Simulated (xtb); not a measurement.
**BNH3Cl3 (SMILES [NH3+][B-](Cl)(Cl)Cl) at GFN1-xTB (GBSA acetone, surface grid extreme)**

Aim: a geometry optimisation of BNH3Cl3. 

The calculation is run with xtb 6.7.1 later snapshot.

**1. The system as given**

BNH3Cl3: 8 atoms, total charge 0, spin state singlet. SMILES: `[NH3+][B-](Cl)(Cl)Cl`. The shape was relaxed beforehand at GFN1-xTB. The run starts from this shape.

Bond lengths: N1–B2 1.659 Å, B2–Cl3 1.819 Å, B2–Cl4 1.819 Å, B2–Cl5 1.819 Å, N1–H6 1.010 Å, N1–H7 1.010 Å, N1–H8 1.010 Å. Some angles: N1–B2–Cl3 103.8°, N1–B2–Cl4 103.8°, N1–B2–Cl5 103.8°, Cl3–B2–Cl4 114.5°, Cl3–B2–Cl5 114.5°, Cl4–B2–Cl5 114.5°, B2–N1–H6 108.7°, B2–N1–H7 108.8°, B2–N1–H8 108.7°, H6–N1–H7 110.2°.

**2. A geometry optimisation at GFN1-xTB (GBSA acetone, surface grid extreme)**

Contents of detailed.inp:

```
$gbsa
   gbsagrid=extreme
$end
```

Contents of struc.tmol:

```
$coord
     -0.683872987241     -0.679753384289      1.332275815122  n
      0.620151422318      0.616409764592     -1.207667274465  b
     -1.241531166618      3.459956253361     -1.723127869479  cl
      0.249746204631     -1.789665126327     -3.634680330844  cl
      3.872181110187      1.192549465468     -0.253771321276  cl
     -0.547415863782      0.548417418628      2.785890944707  h
      0.247289560669     -2.293258241278      1.744066034940  h
     -2.516529382903     -1.054693944676      0.957032898555  h
$end
```

Command:

```
$ xtb struc.tmol --gfn 1 -o --gbsa acetone -I detailed.inp | tee xtb.out
```

Log:

```text
* xtb version 6.7.1
   ID    Z sym.   atoms
    1    7 n      1
    2    5 b      2
    3   17 cl     3-5
    4    1 h      6-8

           -------------------------------------------------
          |                Calculation Setup                |
           -------------------------------------------------

          program call               : xtb struc.tmol --gfn 1 -o --gbsa acetone -I detailed.inp
          coordinate file            : struc.tmol
          omp threads                :                     1

           -------------------------------------------------
          |                 G F N 1 - x T B                 |
           -------------------------------------------------

      * Hamiltonian:
        H0-scaling (s, p, d)           1.850000    2.250000    2.000000
        zeta-weighting                 0.000000
      * Dispersion:
        s8                             2.400000
        a1                             0.630000
        a2                             5.000000
        s9                             0.000000
      * Repulsion:
        kExp                           1.500000
        rExp                           1.000000
      * Coulomb:
        alpha                          2.000000
        third order                    atomic
        anisotropic                    false
      * Halogen bond correction:
        rad-scale                      1.300000
        damping                        0.440000

      * Solvation model:               GBSA
        Solvent                        acetone
        Parameter file                 internal GFN1-xTB/GBSA
        Dielectric constant                2.0700E+01
        Reference state                gsolv [1 M gas/solution]
        Free energy shift                  2.1809E-03 Eh       1.3685E+00 kcal/mol
        Temperature                        2.9815E+02 K
        Density                            7.9000E-01 kg/L
        Solvent mass                       5.8080E+01 g/mol
        Interaction kernel             Still
        Born radius scaling (c1)           1.5487E+00
        Born radii integrator          GBOBC
        Born offset                        1.5254E-02 a0       2.8825E-02 AA
        H-bond correction              true
        Ion screening                  false
        Surface tension                    1.0000E-05 Eh       1.5569E+01 dyn/cm
        Grid points                              5810 per atom

          ...................................................
          :                      SETUP                      :
          :.................................................:
          :  # basis functions                  44          :
          :  # atomic orbitals                  41          :
          :  # shells                           19          :
          :  # electrons                        32          :
          :  # halogen bonds                     3          :
          :  max. iterations                   250          :
          :  Hamiltonian                  GFN1-xTB          :
          :  restarted?                      false          :
          :  GBSA solvation                   true          :
          :  PC potential                    false          :
          :  electronic temp.          300.0000000     K    :
          :  accuracy                    1.0000000          :
          :  -> integral cutoff          0.2500000E+02      :
          :  -> integral neglect         0.1000000E-07      :
          :  -> SCF convergence          0.1000000E-05 Eh   :
          :  -> wf. convergence          0.2000000E-04 e    :
          :  Broyden damping             0.4000000          :
          :  net charge                          0          :
          :  unpaired electrons                  0          :
          ...................................................

 iter      E             dE          RMSdq      gap      omega  full diag
   1    -19.1835369 -0.191835E+02  0.633E+00    7.76       0.0  T
   2    -19.2265831 -0.430463E-01  0.359E+00    7.63       1.0  T
   3    -19.2282819 -0.169875E-02  0.110E+00    7.39       1.0  T
[... 6 lines of this table left out ...]
  10    -19.2295401 -0.317257E-11  0.117E-06    7.48   30319.3  T

   *** convergence criteria satisfied after 10 iterations ***

         #    Occupation            Energy/Eh            Energy/eV
      -------------------------------------------------------------
         1        2.0000           -0.9168876             -24.9498
       ...           ...                  ...                  ...
        10        2.0000           -0.5354411             -14.5701
        11        2.0000           -0.4852983             -13.2056
        12        2.0000           -0.4852876             -13.2053
[... 8 lines of this table left out ...]
        21                         -0.1118779              -3.0444
       ...                                ...                  ...
        41                          0.6270697              17.0634
      -------------------------------------------------------------
                  HL-Gap            0.2747250 Eh            7.4756 eV
             Fermi-level           -0.3348004 Eh           -9.1104 eV

[... 12 lines left out ...]
         :: total energy             -19.148918585683 Eh    ::
[... 37 lines left out ...]
          :   energy convergence         0.5000000E-05 Eh   :
          :   grad. convergence          0.1000000E-02 Eh/α :
[... 26 lines left out ...]
 * total energy  :   -19.1489186 Eh     change       -0.5329071E-13 Eh
[... 17 lines left out ...]
 * total energy  :   -19.1494036 Eh     change       -0.4850598E-03 Eh
[... 17 lines left out ...]
 * total energy  :   -19.1500046 Eh     change       -0.6009554E-03 Eh
[... 17 lines left out ...]
 * total energy  :   -19.1501040 Eh     change       -0.9936783E-04 Eh
[... 17 lines left out ...]
 * total energy  :   -19.1501161 Eh     change       -0.1208669E-04 Eh
[... 17 lines left out ...]
 * total energy  :   -19.1501178 Eh     change       -0.1724993E-05 Eh
[... 4 lines left out ...]
   *** GEOMETRY OPTIMIZATION CONVERGED AFTER 6 ITERATIONS ***
[... 2 lines left out ...]
 total energy gain   :        -0.0011992 Eh       -0.7525 kcal/mol
[... 15 lines left out ...]
 final structure:
[... 30 lines left out ...]
          |                Final Singlepoint                |
[... 19 lines left out ...]
          :  -> SCF convergence          0.1000000E-05 Eh   :
          :  -> wf. convergence          0.2000000E-04 e    :
[... 10 lines left out ...]
   *** convergence criteria satisfied after 3 iterations ***
[... 16 lines left out ...]
 SCC (total)                   0 d,  0 h,  0 min,  0.007 sec
 SCC setup                      ...        0 min,  0.001 sec ( 13.381%)
 Dispersion                     ...        0 min,  0.000 sec (  0.232%)
 classical contributions        ...        0 min,  0.000 sec (  0.141%)
 integral evaluation            ...        0 min,  0.002 sec ( 27.001%)
 iterations                     ...        0 min,  0.001 sec ( 12.172%)
 molecular gradient             ...        0 min,  0.003 sec ( 44.902%)
 printout                       ...        0 min,  0.000 sec (  1.995%)

         :::::::::::::::::::::::::::::::::::::::::::::::::::::
         ::                     SUMMARY                     ::
         :::::::::::::::::::::::::::::::::::::::::::::::::::::
         :: total energy             -19.150117780355 Eh    ::
         :: w/o Gsasa/hb/shift       -19.140882854289 Eh    ::
         :: gradient norm              0.000350473674 Eh/a0 ::
         :: HOMO-LUMO gap              7.470436835430 eV    ::
         ::.................................................::
         :: SCC energy               -19.228987720150 Eh    ::
         :: -> electrostatic           0.044839572472 Eh    ::
         :: -> Gsolv                  -0.026527145539 Eh    ::
         ::    -> Gelec               -0.017292219473 Eh    ::
         ::    -> Gsasa               -0.006794056786 Eh    ::
         ::    -> Ghb                 -0.004621771555 Eh    ::
         ::    -> Gshift               0.002180902275 Eh    ::
         :: repulsion energy           0.082634876589 Eh    ::
         :: dispersion energy         -0.003764936794 Eh    ::
         :: halogen bond corr.         0.000000000000 Eh    ::
         :: add. restraining           0.000000000000 Eh    ::
         :: total charge               0.000000000000 e     ::
         :::::::::::::::::::::::::::::::::::::::::::::::::::::

           -------------------------------------------------
          |                Property Printout                |
           -------------------------------------------------

    * Orbital Energies and Occupations

         #    Occupation            Energy/Eh            Energy/eV
      -------------------------------------------------------------
         1        2.0000           -0.9149425             -24.8969
       ...           ...                  ...                  ...
         4        2.0000           -0.8576275             -23.3372
         5        2.0000           -0.6418112             -17.4646
         6        2.0000           -0.6418106             -17.4646
[... 20 lines of this table left out ...]
        27                         -0.0447493              -1.2177
       ...                                ...                  ...
        41                          0.6398834              17.4121
      -------------------------------------------------------------
                  HL-Gap            0.2745335 Eh            7.4704 eV
             Fermi-level           -0.3342774 Eh           -9.0962 eV

  Mulliken/CM5 charges         n(s)   n(p)   n(d)
     1     -0.34112 -0.90697   1.475  3.866  0.000
     2      0.45645  0.25531   0.888  1.656  0.000
     3     -0.31386 -0.25136   1.938  5.390 -0.014
[... 4 lines of this table left out ...]
     8      0.27545  0.46860   0.725  0.000  0.000

Wiberg/Mayer (AO) data.
largest (>0.10) Wiberg bond orders for each atom

 ---------------------------------------------------------------------------
     #   Z sym  total        # sym  WBO       # sym  WBO       # sym  WBO
 ---------------------------------------------------------------------------
     1   7      3.484 --     6      0.907     8      0.907     7      0.907
                             2      0.729
     2   5      3.380 --     3      0.879     5      0.879     4      0.879
                             1      0.729
     3  17      0.968 --     2      0.879
     4  17      0.968 --     2      0.879
     5  17      0.968 --     2      0.879
     6   1      0.936 --     1      0.907
     7   1      0.936 --     1      0.907
     8   1      0.936 --     1      0.907
 ---------------------------------------------------------------------------

Topologies differ in total number of bonds
Writing topology from bond orders to xtbtopo.mol

 dipole moment from electron density (au)
     X       Y       Z
  -1.4276  -1.4184   2.7811  total (Debye):    8.725

           -------------------------------------------------
          |                Geometry Summary                 |
           -------------------------------------------------

      molecular mass/u    :      134.2003662
   center of mass at/Å    :        0.3904969       0.3881133      -0.7606476
  moments of inertia/u·Å² :        0.2369101E+03   0.2369473E+03   0.3332501E+03
rotational constants/cm⁻¹ :        0.7115624E-01   0.7114507E-01   0.5058553E-01

 * 7 selected distances

     #   Z          #   Z                                           value/Å
     1   7          2   5                                         1.6156184
     2   5          3  17                                         1.8316132 (max)
     2   5          4  17                                         1.8315402
     2   5          5  17                                         1.8315972
     1   7          6   1                                         1.0120075
     1   7          7   1                                         1.0120045
     1   7          8   1                                         1.0120043 (min)

 * 3 distinct bonds (by element types)

   Z      Z             #   av. dist./Å        max./Å        min./Å
   1 H    7 N           3     1.0120054     1.0120075     1.0120043
   5 B    7 N           1     1.6156184     1.6156184     1.6156184
   5 B   17 Cl          3     1.8315836     1.8316132     1.8315402

optimized geometry written to: xtbopt.tmol

           -------------------------------------------------
          | TOTAL ENERGY              -19.150117780355 Eh   |
          | GRADIENT NORM               0.000350473674 Eh/α |
          | HOMO-LUMO GAP               7.470436835430 eV   |
           -------------------------------------------------

------------------------------------------------------------------------
------------------------------------------------------------------------
 total:
 * wall-time:     0 d,  0 h,  0 min,  0.072 sec
 *  cpu-time:     0 d,  0 h,  0 min,  0.072 sec
 * ratio c/w:     1.000 speedup
 SCF:
 * wall-time:     0 d,  0 h,  0 min,  0.010 sec
 *  cpu-time:     0 d,  0 h,  0 min,  0.010 sec
 * ratio c/w:     1.000 speedup
 ANC optimizer:
 * wall-time:     0 d,  0 h,  0 min,  0.056 sec
 *  cpu-time:     0 d,  0 h,  0 min,  0.056 sec
 * ratio c/w:     0.999 speedup
```

Standard error:

```text
normal termination of xtb
```

It took 0.088 s on 1 thread of Arm Neoverse V1, shared host.

The path in brief:

```
step  energy from the first frame kept (eV)
   0                                 0.0000
   1                                -0.0132
   2                                -0.0296
   3                                -0.0323
   4                                -0.0326
   5                                -0.0326
```

After the run. Bond lengths: N1–B2 1.616 Å, B2–Cl3 1.832 Å, B2–Cl4 1.832 Å, B2–Cl5 1.832 Å, N1–H6 1.012 Å, N1–H7 1.012 Å, N1–H8 1.012 Å. Some angles: N1–B2–Cl3 105.8°, N1–B2–Cl4 105.7°, N1–B2–Cl5 105.7°, Cl3–B2–Cl4 112.9°, Cl3–B2–Cl5 112.9°, Cl4–B2–Cl5 112.9°, B2–N1–H6 111.2°, B2–N1–H7 111.2°, B2–N1–H8 111.2°, H6–N1–H7 107.7°.

**3. Outcome**

At GFN1-xTB (GBSA acetone, surface grid extreme):

```
                  quantity         value
   total energy at the end  -19.15012 Eh
             dipole moment        8.72 D
               HOMO energy     -12.83 eV
               LUMO energy      -5.36 eV
             HOMO–LUMO gap       7.47 eV
         dispersion energy  -9.88 kJ/mol
solvent term in the energy  -69.6 kJ/mol
```

In words: At the final geometry: Bond lengths: N1–B2 1.616 Å, B2–Cl3 1.832 Å, B2–Cl4 1.832 Å, B2–Cl5 1.832 Å, N1–H6 1.012 Å, N1–H7 1.012 Å, N1–H8 1.012 Å. Some angles: N1–B2–Cl3 105.8°, N1–B2–Cl4 105.7°, N1–B2–Cl5 105.7°, Cl3–B2–Cl4 112.9°, Cl3–B2–Cl5 112.9°, Cl4–B2–Cl5 112.9°, B2–N1–H6 111.2°, B2–N1–H7 111.2°, B2–N1–H8 111.2°, H6–N1–H7 107.7°. The optimisation took 6 steps and changed the energy by -0.033 eV.
